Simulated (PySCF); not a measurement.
# 2,2-dimethylbutanenitrile (C₆H₁₁N): NMR shifts and electronic excitations in gas and solvents, part 2 of 2

PySCF 2.14.0. Atoms count from 0.

### 5 Ultraviolet spectrum: wB97X-D/def2-SVPD

What the job is given:

```
{"job": {"kind": "uv", "xc": "wB97X-D", "basis": "def2-SVPD", "dynamic": true, "nstates": 6, "ntriplets": 0}, "charge": 0, "multiplicity": 1}
C      1.985170     0.668443    -0.125399
C      0.982581    -0.342809     0.403399
C     -0.503083    -0.019169     0.129357
C     -1.389483    -1.085428     0.786739
C     -0.795143     0.051124    -1.375896
C     -0.821603     1.285194     0.731723
N     -1.067533     2.312598     1.205603
H      1.980926     0.721831    -1.224265
H      1.775461     1.677236     0.263272
H      3.004601     0.397965     0.186082
H      1.176487    -1.338397    -0.031439
H      1.109396    -0.453092     1.493114
H     -1.202806    -1.144354     1.868888
H     -2.455875    -0.866361     0.632441
H     -1.170148    -2.068916     0.343801
H     -0.221628     0.849746    -1.865959
H     -1.862818     0.239675    -1.559040
H     -0.527486    -0.908225    -1.845062
```

Method: TDDFT wB97X-D/def2-SVPD, vertical, gas phase, core orbitals frozen in the response.

The log of the run:

```text
coarse grid: 14400 points
cycle   1  E = -289.5952912919  dE =  7.298e-01  |g| = 5.072e-01  |ddm| = 7.329e+00
cycle   2  E = -289.5275750647  dE =  6.772e-02  |g| = 7.991e-01  |ddm| = 1.803e+00
cycle   3  E = -289.6626802730  dE = -1.351e-01  |g| = 5.465e-02  |ddm| = 1.733e+00
cycle   4  E = -289.6633473430  dE = -6.671e-04  |g| = 2.961e-02  |ddm| = 2.289e-01
cycle   5  E = -289.6635650809  dE = -2.177e-04  |g| = 3.059e-03  |ddm| = 8.398e-02
cycle   6  E = -289.6635681167  dE = -3.036e-06  |g| = 1.219e-03  |ddm| = 2.093e-02
final grid: 137336 points
cycle   7  E = -289.7110931725  dE = -1.016e-04  |g| = 4.827e-03  |ddm| = 2.967e-01
cycle   8  E = -289.7110927622  dE =  4.103e-07  |g| = 5.618e-03  |ddm| = 3.224e-02
cycle   9  E = -289.7110990821  dE = -6.320e-06  |g| = 1.254e-03  |ddm| = 1.243e-02
cycle  10  E = -289.7110994022  dE = -3.201e-07  |g| = 3.990e-04  |ddm| = 4.167e-03
cycle  11  E = -289.7110994486  dE = -4.637e-08  |g| = 4.902e-05  |ddm| = 1.582e-03
cycle  12  E = -289.7110994494  dE = -8.552e-10  |g| = 1.889e-05  |ddm| = 2.357e-04
converged SCF energy = -289.7110994494

Static polarisability (au): isotropic 75.834, principal 69.560 76.492 81.449

Singlet excitations
state   eV       nm        f      main configurations
  1   7.7617    159.7   0.00003   H-1->L+2 0.24, H->L+1 0.14, H-1->L+5 0.10
  2   8.1087    152.9   0.00394   H-1->L+2 0.19, H->L+1 0.14, H->L+2 0.12
  3   8.1098    152.9   0.00387   H->L+2 0.19, H-1->L+1 0.14, H-1->L+2 0.11
  4   9.0862    136.5   0.05120   H->L 0.78, H->L+4 0.09
  5   9.1387    135.7   0.05233   H-1->L 0.72, H-1->L+4 0.15
  6   9.3423    132.7   0.00620   H-3->L+1 0.16, H-3->L+2 0.14, H-2->L+1 0.08
```

Wall time 23 s (1 thread of AMD EPYC 9R45, shared host); peak memory 0.99 GiB.

The orbitals next to the gap, with their largest atomic shares:

```
orbital      eV                       atoms
 HOMO−3  -11.89    N6 32 %, C5 16 %, C1 8 %
 HOMO−2  -11.75  C1 21 %, C0 18 %, H11 10 %
 HOMO−1  -11.08   N6 39 %, C5 27 %, C2 10 %
   HOMO  -11.01   N6 33 %, C5 22 %, C2 12 %
   LUMO    2.08    C3 13 %, C4 12 %, C1 9 %
 LUMO+1    2.62   N6 18 %, C5 12 %, C3 12 %
 LUMO+2    2.69   N6 25 %, C5 17 %, C4 12 %
```

With each of the 6 states as a Gaussian band of 0.4 eV half-width at 1/e, the curve within the window shown has maxima at 153 nm (ε 330), 136 nm (ε 4,300) L/(mol cm). Beyond the last state computed it falls off for lack of states. The curve at chosen wavelengths:

nm, ε (L/mol/cm) and a bar:
```
      129        877 ######
      131       1908 #############
      133       3184 ######################
      134       3745 ##########################
      136       4345 ##############################
      138       4046 ############################
      140       3079 #####################
      141       2507 #################
      143       1475 ##########
      145        785 #####
      147        443 ###
      148        368 ###
      150        321 ##
      152        326 ##
      154        319 ##
      155        304 ##
      157        253 ##
      159        188 #
      161        124 #
      162         97 #
      164         56 
      166         29 
      168         14 
      169          9 
      171          4 
      173          2
```

Further results of this job:

```
           property  computed
  dipole moment (D)      4.14
polarisability (Å³)     11.24
 HOMO–LUMO gap (eV)     13.09
      −ε(HOMO) (eV)     11.01
C6 with itself (au)      2577
```

### 6 Ultraviolet spectrum: wB97X-D/def2-SVPD in chloroform

The job, as its differences from that of step 5:

```diff
@@ -1,2 +1,2 @@
-{"job": {"kind": "uv", "xc": "wB97X-D", "basis": "def2-SVPD", "dynamic": true, "nstates": 6, "ntriplets": 0}, "charge": 0, "multiplicity": 1}
+{"job": {"kind": "uv", "xc": "wB97X-D", "basis": "def2-SVPD", "solvent": "chloroform", "nstates": 6, "ntriplets": 0}, "charge": 0, "multiplicity": 1}
 C      1.985170     0.668443    -0.125399
```

With the program's defaults for keys left out, this is: TDDFT wB97X-D/def2-SVPD, vertical, IEF-PCM chloroform (non-equilibrium linear response), core orbitals frozen in the response.

The log of the run:

```text
coarse grid: 14400 points
cycle   1  E = -289.6101176878  dE =  7.154e-01  |g| = 4.855e-01  |ddm| = 7.339e+00
cycle   2  E = -289.5646050149  dE =  4.551e-02  |g| = 7.093e-01  |ddm| = 1.743e+00
cycle   3  E = -289.6702804802  dE = -1.057e-01  |g| = 5.049e-02  |ddm| = 1.459e+00
cycle   4  E = -289.6708599046  dE = -5.794e-04  |g| = 2.731e-02  |ddm| = 2.201e-01
cycle   5  E = -289.6710442201  dE = -1.843e-04  |g| = 2.520e-03  |ddm| = 7.954e-02
cycle   6  E = -289.6710464493  dE = -2.229e-06  |g| = 9.646e-04  |ddm| = 2.048e-02
final grid: 137336 points
cycle   7  E = -289.7184970930  dE = -1.031e-04  |g| = 4.990e-03  |ddm| = 2.877e-01
cycle   8  E = -289.7184967602  dE =  3.328e-07  |g| = 5.697e-03  |ddm| = 3.433e-02
cycle   9  E = -289.7185033004  dE = -6.540e-06  |g| = 1.124e-03  |ddm| = 1.223e-02
cycle  10  E = -289.7185035614  dE = -2.610e-07  |g| = 3.848e-04  |ddm| = 4.164e-03
cycle  11  E = -289.7185036051  dE = -4.377e-08  |g| = 4.188e-05  |ddm| = 1.591e-03
cycle  12  E = -289.7185036059  dE = -8.016e-10  |g| = 1.922e-05  |ddm| = 2.636e-04
converged SCF energy = -289.7185036059

Static polarisability (au): isotropic 93.765, principal 86.374 92.044 102.878

Singlet excitations
state   eV       nm        f      main configurations
  1   7.8067    158.8   0.00004   H-1->L+2 0.18, H-1->L+1 0.16, H->L+1 0.13
  2   8.1279    152.5   0.00593   H-1->L+2 0.30, H->L+1 0.27
  3   8.1284    152.5   0.00643   H->L+2 0.29, H-1->L+1 0.28, H-3->L+2 0.08
  4   9.1872    135.0   0.07471   H->L 0.80
  5   9.2705    133.7   0.08252   H-1->L 0.70, H-1->L+4 0.11
  6   9.3945    132.0   0.01583   H-3->L+1 0.22, H-2->L+1 0.12, H-6->L+1 0.10
```

Run time: 20 s. Hardware: 1 thread of AMD EPYC 9R45, shared host; peak memory 1.1 GiB.

Key values: HOMO -11.01 eV, LUMO 2.32 eV; lowest singlet 7.81 eV.

### 7 TDDFT and polarisability: wB97X-D/def2-SVPD in dichloromethane

The job, as its differences from that of step 6:

```diff
@@ -1,2 +1,2 @@
-{"job": {"kind": "uv", "xc": "wB97X-D", "basis": "def2-SVPD", "solvent": "chloroform", "nstates": 6, "ntriplets": 0}, "charge": 0, "multiplicity": 1}
+{"job": {"kind": "uv", "xc": "wB97X-D", "basis": "def2-SVPD", "solvent": "dichloromethane", "nstates": 6, "ntriplets": 0}, "charge": 0, "multiplicity": 1}
 C      1.985170     0.668443    -0.125399
```

With the program's defaults for keys left out, this is: TDDFT wB97X-D/def2-SVPD, vertical, IEF-PCM dichloromethane (non-equilibrium linear response), core orbitals frozen in the response.

The log of the run:

```text
coarse grid: 14400 points
cycle   1  E = -289.6125761782  dE =  7.130e-01  |g| = 4.823e-01  |ddm| = 7.341e+00
cycle   2  E = -289.5702853363  dE =  4.229e-02  |g| = 6.951e-01  |ddm| = 1.747e+00
cycle   3  E = -289.6717169957  dE = -1.014e-01  |g| = 5.006e-02  |ddm| = 1.421e+00
cycle   4  E = -289.6722882663  dE = -5.713e-04  |g| = 2.688e-02  |ddm| = 2.208e-01
cycle   5  E = -289.6724671492  dE = -1.789e-04  |g| = 2.418e-03  |ddm| = 7.910e-02
cycle   6  E = -289.6724692765  dE = -2.127e-06  |g| = 9.278e-04  |ddm| = 1.995e-02
final grid: 137336 points
cycle   7  E = -289.7199049680  dE = -1.034e-04  |g| = 5.052e-03  |ddm| = 2.860e-01
cycle   8  E = -289.7199045922  dE =  3.758e-07  |g| = 5.769e-03  |ddm| = 3.484e-02
cycle   9  E = -289.7199113080  dE = -6.716e-06  |g| = 1.103e-03  |ddm| = 1.227e-02
cycle  10  E = -289.7199115609  dE = -2.529e-07  |g| = 3.831e-04  |ddm| = 4.204e-03
cycle  11  E = -289.7199116045  dE = -4.365e-08  |g| = 4.134e-05  |ddm| = 1.611e-03
cycle  12  E = -289.7199116054  dE = -8.337e-10  |g| = 1.962e-05  |ddm| = 2.766e-04
converged SCF energy = -289.7199116054

Static polarisability (au): isotropic 98.112, principal 90.650 95.511 108.175

Singlet excitations
state   eV       nm        f      main configurations
  1   7.8133    158.7   0.00003   H-1->L+1 0.16, H-1->L+2 0.15, H->L+2 0.13
  2   8.1309    152.5   0.00590   H-1->L+2 0.30, H->L+1 0.29, H-3->L+1 0.09
  3   8.1313    152.5   0.00690   H->L+2 0.30, H-1->L+1 0.29, H-3->L+2 0.09
  4   9.1992    134.8   0.07286   H->L 0.79
  5   9.2834    133.6   0.08177   H-1->L 0.66, H-1->L+4 0.09
  6   9.3920    132.0   0.03323   H-3->L+1 0.21, H-2->L+1 0.12, H-6->L+1 0.09
```

Wall time 20 s (1 thread of AMD EPYC 9R45, shared host); peak memory 1.1 GiB.

This run: HOMO -11.01 eV, LUMO 2.35 eV; lowest singlet 7.81 eV.

### 8 Comparing the runs: NMR shifts

Shifts (ppm) of some atoms, chosen among heavy atoms and hydrogens apart, means over like atoms, with basis size and wall time:

```
                             run     C5    C2    C3    C0   H10   H12     N6  functions  time
     PBE0/pcSseg-1 in chloroform  134.9  33.9  28.5  12.0  1.41  1.31  287.5        174  13 s
PBE0/pcSseg-1 in dichloromethane  135.9  34.2  28.5  12.1  1.44  1.33  284.9        174  12 s
```

The continuum's effect on the ground state:

```
        solvent     ε  polarisation energy (Eh)  μ (D)
     chloroform  4.71                   -0.0081   4.95
dichloromethane  8.93                   -0.0100   5.14
```

### 9 Side by side: electronic excitations

Excitations and ground-state properties, with basis size and wall time:

```
                                 run  lowest singlet (eV)  brightest (eV)      f  gap (eV)  α (Å³)  μ (D)  functions  time
                   wB97X-D/def2-SVPD                 7.76            9.14  0.052     13.09   11.24   4.14        228  23 s
     wB97X-D/def2-SVPD in chloroform                 7.81            9.27  0.083     13.34   13.89   5.12        228  20 s
wB97X-D/def2-SVPD in dichloromethane                 7.81            9.28  0.082     13.36   14.54   5.32        228  20 s
```

The continuum's effect on the ground state:

```
        solvent     ε  polarisation energy (Eh)  μ (D)
     chloroform  4.71                   -0.0086   5.12
dichloromethane  8.93                   -0.0106   5.32
```

### 10 Results

What follows sums up all 2 parts.

| quantity | value |
| --- | --- |
| point group | C1 |
| rotational constants (main isotopes) | 2.79, 2.42, 1.84 GHz |
| 13C shifts against TMS (PBE0/pcSseg-1, chloroform, means over atoms taken as alike) | 134.9, 37.7, 33.9, 28.5, 12.0 ppm |
| 1H shifts against TMS (PBE0/pcSseg-1, chloroform, means over atoms taken as alike) | 1.41, 1.31, 1.15 ppm |
| 15N shifts against NH3 (PBE0/pcSseg-1, chloroform) | 287.5 ppm |
| lowest singlet (wB97X-D/def2-SVPD) | 7.76 eV (160 nm), f = 0.000 |
| brightest single state of those computed | state 5, 9.14 eV, f = 0.052 |
| range of the shift of N6 | 284.9 to 287.5 ppm |
| range of the lowest singlet | 7.76 to 7.81 eV |

In words: The optimisation took 6 steps and gained 0.185 eV; among the close pairs (by a distance rule), C0–H9 changed most, from 1.063 to 1.100 Å. At PBE0/pcSseg-1: The largest span, 470 ppm, is at N6, where the paramagnetic term is -363 ppm. The first singlet state (HOMO−1→LUMO+2 0.24, HOMO→LUMO+1 0.14) lies at 7.76 eV and is dark; of the 6 states computed, the strongest absorption comes from state 5 at 9.14 eV. In ppm, N6 moves most: its shift spreads over 2.6 ppm, from 284.9 (PBE0/pcSseg-1 in dichloromethane) to 287.5 (PBE0/pcSseg-1 in chloroform). The continuum holds electrostatics alone: no hydrogen bonds to the solvent, and the gas-phase geometry is kept. The lowest singlet runs from 7.76 eV (wB97X-D/def2-SVPD) to 7.81 eV (wB97X-D/def2-SVPD in dichloromethane), while the orbital gap spans 13.09 to 13.36 eV. The lowest state need not be the same one in every run.
